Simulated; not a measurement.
# Mg3I: a trial structure relaxed, part 2 of 3

Where does Mg3I go from the start given, random cell with space group P6/m (No. 175)?

DFT PBE, scalar-relativistic, plane waves, PAW. The steps go on from the part before.

## 3. The relaxation

Contents of input.yaml:

```yaml
crystal:
  lattice:
    - [8.0002662088, 0.0, 0.0]
    - [-4.0001331044, 6.9284337739, 0.0]
    - [0.0, 0.0, 8.3851338608]
  atoms:
    - { symbol: Mg, position: [0.423495308, 0.137609046, 0.5] }
    - { symbol: Mg, position: [0.862390954, 0.285886262, 0.5] }
    - { symbol: Mg, position: [0.285886262, 0.423495308, 0.5] }
    - { symbol: Mg, position: [0.714113738, 0.576504692, 0.5] }
    - { symbol: Mg, position: [0.137609046, 0.714113738, 0.5] }
    - { symbol: Mg, position: [0.576504692, 0.862390954, 0.5] }
    - { symbol: I, position: [0.0, 0.0, 0.27879521] }
    - { symbol: I, position: [0.0, 0.0, 0.72120479] }
basis:
  ecutwfc: 420
kpoints:
  mp_grid: { grid: [6, 6, 4] }
hamiltonian:
  xc: pbe
scf:
  occupations: { method: gaussian, width: 0.01 }
output:
  forces: true
  stress: true
  eigenvalues: true
relax:
  adjacent_minimum: "off"
  f_tol: 0.01
  max_steps: 80
  cell: { stress_tol: 0.05 }
```

Started as:

```
> dft run input.yaml --threads 1 --pin off --max-ram 2560MiB --backend cpu --events-out ev --progress --plain --runs-dir out
```

Log:

```text
Warning: RAYON_NUM_THREADS=1 ignored (pool sized by the plan → 1); use --threads N
Engine: dft, aarch64-unknown-linux-gnu
Pseudopotentials: kind: paw
Pseudopotential: Mg, paw, valence charge 10, recommended cutoff 420 eV (normal), Mg.paw
Pseudopotential: I, paw, valence charge 17, recommended cutoff 420 eV (normal), I.paw
Functional definition: PBE
  parameter kappa = 0.804
  parameter beta = 0.06672455060314922
  exchange = pbe_x(kappa = kappa, mu = beta*pi^2/3)
  correlation = pbe_c(beta = beta)
Crystal: 8 atoms, lattice volume = 464.782 Å³
Basis set: ecut = 420 eV, 9035 PW (Γ), exchange–correlation on 108×108×120 points (8 copies of the dense FFT grid, shifted against one another)
Bands: 57, of which v1, the nominal top of the filled ones, is band 47 counted from 1 (46 counted from 0)
Symmetry: 12 space group operations
Space group: P6/m (ITA 175), of the structure as read, at distance tolerance 7.7e-5 Å
k-points: 24 of 144
Non-local potential: Mg, projectors of the file, l = 0: 3, l = 1: 2, l = 2: 1
Non-local potential: I, projectors of the file, l = 0: 2, l = 1: 2, l = 2: 2, l = 3: 2
PAW form: soft (Blöchl's): semilocal exchange-correlation on the pseudo side does not see the compensation charge
PAW one-centre angular grid: Mg, 110 points (default); XC on 64 Gauss nodes
PAW one-centre angular grid: I, 590 points (default); XC on 64 Gauss nodes
Initial density: superposition of atomic densities (neutral atoms: chi_scale 0, normalization atom), corrected by the library's trained network
Initial wavefunctions: pseudopotential atomic-orbital guess
Functional: x = pbe(κ = 0.804, μ = 0.2195149727645171), c = pbe(β = 0.06672455060314922)
SCF iter   1: F=—  HF=-26567.087197 eV  |F-HF|=—  |Δ(HF+E_count)|=         —  Δρ=3.07e-3  dr2=2.60e-1  ethr=1.77e-3  ⟨swp⟩=11.9  Hψ=7397  notcnv=0  defer=3
preconditioner: auto → LDOS  [insulator: Δε(μ)=0.019 eV  Ē_g=4.922 eV  σ=0.010 eV  W_gap=0.66  n_scr=70 (ndim 8)  ℏωp=8.1 eV  f_vac=0.407  D(μ)=11.00/eV (n_scr^D=70)  ε∞_Penn≈3.7  β→1.0]
SCF iter   2: F=—  HF=-26567.060720 eV  |F-HF|=—  |Δ(HF+E_count)|=   2.65e-2  Δρ=1.79e-3  dr2=6.37e-2  ethr=2.76e-4  ⟨swp⟩=2.6  Hψ=1934  notcnv=0  defer=94
SCF iter   3: F=—  HF=-26567.047557 eV  |F-HF|=—  |Δ(HF+E_count)|=   1.32e-2  Δρ=7.56e-4  dr2=5.48e-3  ethr=6.78e-5  ⟨swp⟩=3.1  Hψ=1871  notcnv=0  defer=94
SCF iter   4: F=—  HF=-26567.048571 eV  |F-HF|=—  |Δ(HF+E_count)|=   1.01e-3  Δρ=4.46e-4  dr2=3.09e-3  ethr=5.83e-6  ⟨swp⟩=3.1  Hψ=2451  notcnv=0  defer=94
SCF iter   5: F=—  HF=-26567.048014 eV  |F-HF|=—  |Δ(HF+E_count)|=   5.57e-4  Δρ=1.56e-4  dr2=2.03e-4  ethr=3.28e-6  ⟨swp⟩=2.6  Hψ=2439  notcnv=0  defer=94
SCF iter   6: F=—  HF=-26567.048087 eV  |F-HF|=—  |Δ(HF+E_count)|=   7.33e-5  Δρ=3.85e-5  dr2=9.91e-6  ethr=2.16e-7  ⟨swp⟩=2.0  Hψ=2353  notcnv=0  defer=94
SCF iter   7: F=—  HF=-26567.048096 eV  |F-HF|=—  |Δ(HF+E_count)|=   8.20e-6  Δρ=9.65e-6  dr2=1.08e-6  ethr=1.05e-8  ⟨swp⟩=2.0  Hψ=2342  notcnv=0  defer=94
SCF iter   8: F=—  HF=-26567.048097 eV  |F-HF|=—  |Δ(HF+E_count)|=   9.21e-7  Δρ=3.38e-6  dr2=1.22e-7  ethr=1.15e-9  ⟨swp⟩=2.7  Hψ=2108  notcnv=0  defer=94
SCF iter   9: F=-26567.048097 eV  HF=-26567.048097 eV  |F-HF|=2.95e-9  |Δ(HF+E_count)|=   2.04e-8  Δρ=1.15e-6  dr2=1.20e-8  ethr=1.06e-10  ⟨swp⟩=13.6  Hψ=5967  notcnv=0
SCF 1 converged in 9 iterations: F = -26567.048097 eV  dr2 = 1.20e-8
relax step   1: F+E_penalty+E_count = -26567.04809663 eV  Δ(F+E_penalty+E_count) = +0.000e0 eV  max|allowed force component| = 8.885e-2 eV/Å  Δτ_max = 0.0000 Å  P = +0.061 GPa  Ω = 464.782 Å³  (9 SCF iters, dr2 threshold 1.00e-7 eV, accepted)
Crystal: 8 atoms, lattice volume = 466.077 Å³
Basis set: ecut = 420 eV, 9131 PW (Γ), exchange–correlation on 108×108×120 points (8 copies of the dense FFT grid, shifted against one another)
Initial density: handed on by an earlier stage of this run
Initial wavefunctions: those handed on with the density
iter 1 solved again at ethr=2.55e-5 eV; its pass at ethr=3.10e-3 eV (dr2=2.39e-2 eV) is discarded
SCF iter   1: F=—  HF=-26567.061350 eV  |F-HF|=—  |Δ(HF+E_count)|=         —  Δρ=1.49e-3  dr2=2.49e-2  ethr=2.55e-5  ⟨swp⟩=4.0  Hψ=5445  notcnv=0  defer=1
preconditioner: auto → LDOS  [metal: Δε(μ)=0.011 eV  Ē_g=4.813 eV  σ=0.010 eV  W_gap=0.49  n_scr=70 (ndim 8)  ℏωp=8.1 eV  f_vac=0.415  D(μ)=11.00/eV (n_scr^D=70)  β→1.0]
SCF iter   2: F=—  HF=-26567.058792 eV  |F-HF|=—  |Δ(HF+E_count)|=   2.56e-3  Δρ=1.36e-3  dr2=1.47e-2  ethr=2.55e-5  ⟨swp⟩=4.8  Hψ=3107  notcnv=0  defer=1
SCF iter   3: F=—  HF=-26567.055058 eV  |F-HF|=—  |Δ(HF+E_count)|=   3.73e-3  Δρ=1.89e-4  dr2=2.38e-4  ethr=1.56e-5  ⟨swp⟩=3.7  Hψ=2870  notcnv=0
SCF iter   4: F=—  HF=-26567.055035 eV  |F-HF|=—  |Δ(HF+E_count)|=   2.33e-5  Δρ=6.28e-5  dr2=2.09e-5  ethr=2.53e-7  ⟨swp⟩=2.0  Hψ=2494  notcnv=0
SCF iter   5: F=—  HF=-26567.055049 eV  |F-HF|=—  |Δ(HF+E_count)|=   1.41e-5  Δρ=1.14e-5  dr2=3.05e-6  ethr=2.22e-8  ⟨swp⟩=2.0  Hψ=1819  notcnv=0
SCF iter   6: F=—  HF=-26567.055049 eV  |F-HF|=—  |Δ(HF+E_count)|=   1.37e-7  Δρ=4.96e-6  dr2=6.20e-7  ethr=5.25e-10  ⟨swp⟩=9.1  Hψ=6113  notcnv=0
SCF iter   7: F=-26567.055049 eV  HF=-26567.055049 eV  |F-HF|=3.31e-8  |Δ(HF+E_count)|=   4.04e-8  Δρ=1.89e-6  dr2=5.77e-8  ethr=5.25e-10  ⟨swp⟩=5.2  Hψ=4675  notcnv=0
SCF 2 converged in 7 iterations: F = -26567.055049 eV  dr2 = 5.77e-8
relax step   2: F+E_penalty+E_count = -26567.05504917 eV  Δ(F+E_penalty+E_count) = -6.953e-3 eV  max|allowed force component| = 1.915e-2 eV/Å  Δτ_max = 0.0197 Å  P = +0.042 GPa  Ω = 466.077 Å³  energy of the carried Pulay correction = -3.005e-5 eV  (7 SCF iters, dr2 threshold 4.93e-7 eV, accepted)
Crystal: 8 atoms, lattice volume = 468.751 Å³
Basis set: ecut = 420 eV, 9227 PW (Γ), exchange–correlation on 108×108×120 points (8 copies of the dense FFT grid, shifted against one another)
iter 1 solved again at ethr=6.07e-6 eV; its pass at ethr=3.10e-3 eV (dr2=5.70e-3 eV) is discarded
SCF iter   1: F=—  HF=-26567.057669 eV  |F-HF|=—  |Δ(HF+E_count)|=         —  Δρ=6.19e-4  dr2=6.06e-3  ethr=6.07e-6  ⟨swp⟩=4.0  Hψ=5635  notcnv=0  defer=1
preconditioner: auto → LDOS  [insulator: Δε(μ)=0.013 eV  Ē_g=4.810 eV  σ=0.010 eV  W_gap=0.52  n_scr=70 (ndim 8)  ℏωp=8.0 eV  f_vac=0.417  D(μ)=7.79/eV (n_scr^D=28)  ε∞_Penn≈3.8  β→1.0]
SCF iter   2: F=—  HF=-26567.056630 eV  |F-HF|=—  |Δ(HF+E_count)|=   1.04e-3  Δρ=4.43e-4  dr2=1.27e-3  ethr=6.07e-6  ⟨swp⟩=4.1  Hψ=2888  notcnv=0  defer=1
SCF iter   3: F=—  HF=-26567.056375 eV  |F-HF|=—  |Δ(HF+E_count)|=   2.56e-4  Δρ=1.55e-4  dr2=4.34e-4  ethr=1.35e-6  ⟨swp⟩=2.3  Hψ=2610  notcnv=0  defer=1
SCF iter   4: F=—  HF=-26567.056309 eV  |F-HF|=—  |Δ(HF+E_count)|=   6.53e-5  Δρ=8.81e-5  dr2=1.48e-4  ethr=4.62e-7  ⟨swp⟩=2.0  Hψ=2442  notcnv=0
SCF iter   5: F=—  HF=-26567.056268 eV  |F-HF|=—  |Δ(HF+E_count)|=   4.09e-5  Δρ=2.19e-5  dr2=6.73e-6  ethr=1.57e-7  ⟨swp⟩=2.0  Hψ=1634  notcnv=0
SCF iter   6: F=—  HF=-26567.056282 eV  |F-HF|=—  |Δ(HF+E_count)|=   1.39e-5  Δρ=5.96e-6  dr2=4.58e-7  ethr=7.16e-9  ⟨swp⟩=2.0  Hψ=1673  notcnv=0
SCF iter   7: F=—  HF=-26567.056282 eV  |F-HF|=—  |Δ(HF+E_count)|=   1.76e-7  Δρ=1.80e-6  dr2=4.01e-8  ethr=4.87e-10  ⟨swp⟩=2.0  Hψ=1641  notcnv=0
SCF iter   8: F=-26567.056282 eV  HF=-26567.056282 eV  |F-HF|=4.29e-10  |Δ(HF+E_count)|=   2.10e-8  Δρ=6.04e-7  dr2=3.32e-9  ethr=2.44e-11  ⟨swp⟩=8.0  Hψ=5458  notcnv=0
SCF 3 converged in 8 iterations: F = -26567.056282 eV  dr2 = 3.32e-9
relax step   3: F+E_penalty+E_count = -26567.05628242 eV  Δ(F+E_penalty+E_count) = -1.233e-3 eV  max|allowed force component| = 1.131e-2 eV/Å  Δτ_max = 0.0060 Å  P = +0.043 GPa  Ω = 468.751 Å³  energy of the carried Pulay correction = -9.187e-5 eV  (8 SCF iters, dr2 threshold 2.29e-8 eV, accepted)
[... 13 lines left out ...]
relax step   4: F+E_penalty+E_count = -26567.05772108 eV  Δ(F+E_penalty+E_count) = -1.439e-3 eV  max|allowed force component| = 3.033e-2 eV/Å  Δτ_max = 0.0114 Å  P = +0.016 GPa  Ω = 476.030 Å³  energy of the carried Pulay correction = -2.583e-4 eV  (8 SCF iters, dr2 threshold 1.34e-8 eV, accepted)
[... 12 lines left out ...]
relax step   5: F+E_penalty+E_count = -26567.05899574 eV  Δ(F+E_penalty+E_count) = -1.275e-3 eV  max|allowed force component| = 2.834e-2 eV/Å  Δτ_max = 0.0096 Å  P = -0.010 GPa  Ω = 481.327 Å³  energy of the carried Pulay correction = -3.779e-4 eV  (7 SCF iters, dr2 threshold 5.75e-8 eV, accepted)
[... 12 lines left out ...]
relax step   6: F+E_penalty+E_count = -26567.05966386 eV  Δ(F+E_penalty+E_count) = -6.681e-4 eV  max|allowed force component| = 1.665e-2 eV/Å  Δτ_max = 0.0159 Å  P = +0.013 GPa  Ω = 484.215 Å³  energy of the carried Pulay correction = -4.425e-4 eV  (7 SCF iters, dr2 threshold 5.02e-8 eV, accepted)
[... 13 lines left out ...]
relax step   7: F+E_penalty+E_count = -26567.06019659 eV  Δ(F+E_penalty+E_count) = -5.327e-4 eV  max|allowed force component| = 5.037e-3 eV/Å  Δτ_max = 0.0289 Å  P = +0.010 GPa  Ω = 491.360 Å³  energy of the carried Pulay correction = -6.006e-4 eV  (8 SCF iters, dr2 threshold 1.73e-8 eV, accepted)
[... 15 lines left out ...]
relax step   8: F+E_penalty+E_count = -26567.06026968 eV  Δ(F+E_penalty+E_count) = -7.309e-5 eV  max|allowed force component| = 2.048e-3 eV/Å  Δτ_max = 0.0191 Å  P = +0.002 GPa  Ω = 496.500 Å³  energy of the carried Pulay correction = -7.130e-4 eV  (10 SCF iters, accepted)
Initial wavefunctions: pseudopotential atomic-orbital guess (no wavefunctions were taken with the density)
iter 1 solved again at ethr=2.22e-6 eV; its pass at ethr=3.10e-3 eV (dr2=2.09e-3 eV) is discarded
SCF iter   1: F=—  HF=-26567.029110 eV  |F-HF|=—  |Δ(HF+E_count)|=         —  Δρ=4.53e-4  dr2=1.36e-4  ethr=2.22e-6  ⟨swp⟩=4.6  Hψ=9906  notcnv=0
preconditioner: auto → LDOS  [insulator: Δε(μ)=0.013 eV  Ē_g=4.769 eV  σ=0.010 eV  W_gap=0.56  n_scr=70 (ndim 8)  ℏωp=7.8 eV  f_vac=0.443  D(μ)=10.04/eV (n_scr^D=58)  ε∞_Penn≈3.7  β→1.0]
SCF iter   2: F=—  HF=-26567.060946 eV  |F-HF|=—  |Δ(HF+E_count)|=   3.18e-2  Δρ=4.99e-5  dr2=7.65e-5  ethr=1.44e-7  ⟨swp⟩=4.9  Hψ=2621  notcnv=0  defer=4
SCF iter   3: F=—  HF=-26567.060810 eV  |F-HF|=—  |Δ(HF+E_count)|=   1.35e-4  Δρ=3.88e-5  dr2=1.38e-5  ethr=8.14e-8  ⟨swp⟩=3.5  Hψ=1935  notcnv=0  defer=4
SCF iter   4: F=—  HF=-26567.061038 eV  |F-HF|=—  |Δ(HF+E_count)|=   2.27e-4  Δρ=1.63e-5  dr2=5.66e-6  ethr=1.46e-8  ⟨swp⟩=3.5  Hψ=2065  notcnv=0  defer=4
SCF iter   5: F=—  HF=-26567.061110 eV  |F-HF|=—  |Δ(HF+E_count)|=   7.20e-5  Δρ=6.22e-6  dr2=3.36e-7  ethr=6.02e-9  ⟨swp⟩=2.7  Hψ=2278  notcnv=0  defer=4
SCF iter   6: F=—  HF=-26567.061112 eV  |F-HF|=—  |Δ(HF+E_count)|=   1.65e-6  Δρ=1.11e-6  dr2=1.55e-8  ethr=3.57e-10  ⟨swp⟩=2.2  Hψ=2428  notcnv=0  defer=4
SCF iter   7: F=—  HF=-26567.061112 eV  |F-HF|=—  |Δ(HF+E_count)|=   1.30e-7  Δρ=2.95e-7  dr2=1.40e-9  ethr=1.64e-11  ⟨swp⟩=2.1  Hψ=1634  notcnv=0  defer=4
SCF iter   8: F=—  HF=-26567.061112 eV  |F-HF|=—  |Δ(HF+E_count)|=  5.28e-10  Δρ=1.12e-7  dr2=1.35e-10  ethr=1.49e-12  ⟨swp⟩=2.2  Hψ=1872  notcnv=0  defer=4
SCF iter   9: F=-26567.061112 eV  HF=-26567.061112 eV  |F-HF|=3.27e-11  |Δ(HF+E_count)|=  4.00e-11  Δρ=4.66e-8  dr2=4.94e-11  ethr=1.00e-12  ⟨swp⟩=5.3  Hψ=4366  notcnv=0
SCF 9 converged in 9 iterations: F = -26567.061112 eV  dr2 = 4.94e-11
relax step   9: F+E_penalty+E_count = -26567.06111169 eV  Δ(F+E_penalty+E_count) = -8.420e-4 eV  max|allowed force component| = 2.023e-3 eV/Å  Δτ_max = 0.0000 Å  P = +0.003 GPa  Ω = 496.500 Å³  stress off target by 7.78e-3 GPa  SCF on the basis re-selected at this cell (its energy is not comparable with the rows above)  (9 SCF iters)
basis re-selected at this cell: Δ(F+E_penalty+E_count) = -8.420e-4 eV, ΔP = +0.001 GPa vs the last step (what re-selecting the basis moved, of the pressure what is left beyond the Pulay correction that the steps carried, after the strain that the cell walked since its last selection, with what the two solves' SCF thresholds leave and, on support functions, any second-order correction that the steps lacked; it is no measure of the basis error at this ecutwfc). This SCF's stress stands 7.78e-3 GPa from its target on what of the cell is left free (relax.cell.stress_tol is 5.00e-2 GPa) and its largest allowed force component is 2.02e-3 eV/Å (relax.f_tol is 1.00e-2 eV/Å): within both
SCF converged after 9 iterations
Free energy (F): -26567.061112 eV
Harris-Foulkes:  -26567.061112 eV  (|F-HF|=3.27e-11)
Internal energy: -26567.060656 eV  (E = F + TS)
E sigma→0 (E₀):  -26567.060884 eV
Entropy (-TS):   -0.000456 eV (-0.057 meV/atom)
Fermi energy:    0.864249 eV
--- Per-component energies (eV) ---
  E_band       = -3414.676170
  E_kinetic    = 821.167086
  E_local      = -21847.863730  (includes V_loc(G=0)·N_el)
  E_nonlocal   = 395.595670
  E_hartree    = 9346.755453
  E_xc         = -421.181857
  E_vxc        = -469.695877  (∫ρ·V_xc dr)
  E_paw        = -11389.740023  (= ΣΔE_a)
  E_vpaw       = -1007.390202  (= ΣTr[D̂ρ^β])
  E_aug_tail   = -0.000045  (compensation charges beyond the density's cutoff)
  E_ewald      = -3471.793209
  E_smearing   = -0.000456  (= −TS)
  E_closure    = -0.000000  (closes the sum)
  Σ components = -26567.061112   (vs F -26567.061112, Δ=0.00e0)
--- Forces (eV/Å), atoms counted from 1 ---
  atom   1  Mg     0.00062224     0.00082297     0.00000000
  atom   2  Mg    -0.00102383     0.00012739     0.00000000
  atom   3  Mg    -0.00040159     0.00095036     0.00000000
  atom   4  Mg     0.00040159    -0.00095036     0.00000000
  atom   5  Mg     0.00102383    -0.00012739     0.00000000
  atom   6  Mg    -0.00062224    -0.00082297     0.00000000
  atom   7  I      0.00000000     0.00000000    -0.00202339
  atom   8  I      0.00000000    -0.00000000     0.00202339
  max |Σ_I F_I| component: 1.88e-17 eV/Å
--- Stress (GPa, compression-positive) ---
        0.000840      -0.000000      -0.000000
        0.000000       0.000840      -0.000000
       -0.000000      -0.000000       0.007776
  P = ⅓ Tr σ = 0.0032 GPa (0.032 kbar)
--- Band table (eV; the first three rows and the last of 24) ---
  k-point 0: bands = ["-75.6585", "-75.6559", "-75.6559", "-75.6556", "-75.6556", "-75.6549", "-44.5453", "-44.5453", "-44.5453", "-44.5453", "-44.4785", "-44.4785", "-44.4782", "-44.4782", "-44.4567", "-44.4552", "-42.4675", "-42.4641", "-42.4641", "-42.4638", "-42.4638", "-42.4629", "-42.4169", "-42.4059", "-42.4055", "-42.4055", "-42.4025", "-42.4025", "-42.3815", "-42.3815", "-42.3756", "-42.3615", "-42.3571", "-42.3571", "-12.1478", "-11.8593", "-4.1227", "-3.1290", "-3.1290", "-2.6163", "-2.1375", "-2.1375", "-1.3836", "-1.3836", "-1.1962", "-1.0099", "0.8162", "0.8526", "0.8526", "2.4505", "3.0160", "3.0160", "3.3832", "3.7084", "4.3845", "4.3845", "4.3902"]
  k-point 1: bands = ["-75.6585", "-75.6559", "-75.6559", "-75.6556", "-75.6556", "-75.6549", "-44.5453", "-44.5453", "-44.5453", "-44.5453", "-44.4785", "-44.4785", "-44.4782", "-44.4782", "-44.4567", "-44.4552", "-42.4675", "-42.4641", "-42.4641", "-42.4638", "-42.4638", "-42.4629", "-42.4169", "-42.4059", "-42.4055", "-42.4055", "-42.4025", "-42.4025", "-42.3815", "-42.3815", "-42.3756", "-42.3615", "-42.3571", "-42.3571", "-12.1431", "-11.8650", "-4.1121", "-3.1227", "-3.1227", "-2.5598", "-2.1511", "-2.1511", "-1.3827", "-1.3827", "-1.1954", "-1.1396", "0.7597", "0.8667", "0.8667", "2.5433", "2.9806", "2.9806", "3.3469", "3.9854", "4.3938", "4.3982", "4.3982"]
  k-point 2: bands = ["-75.6585", "-75.6559", "-75.6559", "-75.6556", "-75.6556", "-75.6549", "-44.5453", "-44.5453", "-44.5453", "-44.5453", "-44.4785", "-44.4785", "-44.4782", "-44.4782", "-44.4567", "-44.4552", "-42.4675", "-42.4641", "-42.4641", "-42.4638", "-42.4638", "-42.4629", "-42.4169", "-42.4059", "-42.4055", "-42.4055", "-42.4025", "-42.4025", "-42.3815", "-42.3815", "-42.3756", "-42.3615", "-42.3571", "-42.3571", "-12.1381", "-11.8708", "-4.1016", "-3.1162", "-3.1162", "-2.4926", "-2.1647", "-2.1647", "-1.3817", "-1.3817", "-1.2770", "-1.1946", "0.7104", "0.8807", "0.8807", "2.6211", "2.9473", "2.9473", "3.3127", "4.3969", "4.4101", "4.4101", "4.6855"]
  k-point 23: bands = ["-75.6573", "-75.6573", "-75.6569", "-75.6551", "-75.6551", "-75.6547", "-44.5453", "-44.5453", "-44.5453", "-44.5453", "-44.4785", "-44.4785", "-44.4782", "-44.4782", "-44.4567", "-44.4552", "-42.4660", "-42.4660", "-42.4654", "-42.4631", "-42.4631", "-42.4625", "-42.4122", "-42.4122", "-42.4094", "-42.4043", "-42.4043", "-42.3975", "-42.3857", "-42.3730", "-42.3730", "-42.3637", "-42.3637", "-42.3541", "-12.1368", "-11.8705", "-3.7729", "-3.7729", "-3.2745", "-2.2140", "-2.2140", "-1.9963", "-1.9963", "-1.2975", "-1.2690", "0.5994", "0.5994", "1.1520", "1.7778", "1.7778", "2.4584", "2.5024", "2.5024", "3.3816", "3.7122", "3.7122", "4.5874"]
--- Relaxed structure (8 steps of the walk, 8 accepted, 1 SCFs on fresh bases) ---
  F+E_penalty+E_count = -26567.06111169 eV   max|allowed force component| = 2.023e-3 eV/Å   (the final SCF, on the basis selected at the relaxed cell)
  cell:  # Å, volume = 496.5003 Å³
    - [8.01604245335881, -2.911055586133783e-19, 0.0]
    - [-4.008021226679405, 6.9420964024232665, 0.0]
    - [0.0, 0.0, 8.922137305130608]
  atoms:
    - { symbol: Mg, position: [0.4198637590364075, 0.13563179917232207, 0.49999999999999994] }
    - { symbol: Mg, position: [0.8643682008276781, 0.28423195986408556, 0.49999999999999994] }
    - { symbol: Mg, position: [0.28423195986408556, 0.4198637590364076, 0.49999999999999994] }
    - { symbol: Mg, position: [0.7157680401359144, 0.5801362409635926, 0.49999999999999994] }
    - { symbol: Mg, position: [0.13563179917232218, 0.7157680401359146, 0.49999999999999994] }
    - { symbol: Mg, position: [0.5801362409635923, 0.8643682008276777, 0.49999999999999994] }
    - { symbol: I, position: [-7.614861797347972e-20, -4.3033621618434616e-20, 0.2871882776681271] }
    - { symbol: I, position: [-7.614861797347974e-20, -4.303362161843459e-20, 0.7128117223318726] }
```

Run time: 5 min. Hardware: 1 thread of Arm Neoverse V2, shared host; peak memory 0.85 GiB.

The steps of the relaxation:

```
step  energy from step 1 (eV/cell)  largest force component (eV/Å)  pressure (GPa)  volume (Å³)
   1                        0.0000                          0.0889            0.06       464.78
   2                       -0.0070                          0.0191            0.04       466.08
   3                       -0.0082                          0.0113            0.04       468.75
   4                       -0.0096                          0.0303            0.02       476.03
   5                       -0.0109                          0.0283           -0.01       481.33
   6                       -0.0116                          0.0167            0.01       484.22
   7                       -0.0121                          0.0050            0.01       491.36
   8                       -0.0122                          0.0020            0.00       496.50
   9                       -0.0130                          0.0020            0.00       496.50
```

Step 1 is the start. Step 9 repeats the geometry before it on a plane-wave basis chosen anew for that cell, so its energy need not be comparable with the rows above.

|  | before | after | change |
| --- | --- | --- | --- |
| a (Å) | 8.000 | 8.016 | +0.2 % |
| b (Å) | 8.000 | 8.016 | +0.2 % |
| c (Å) | 8.385 | 8.922 | +6.4 % |
| volume (Å³/atom) | 58.10 | 62.06 | +6.8 % |
| shortest distance (Å) | 2.994 | 2.975 | -0.6 % |
| space group (0.01 Å) | P6/m | P6/m | same |

Forces and stress were held to the start's 12 operations: a distortion of lower symmetry was not tested.

[end of part 2 of 3]
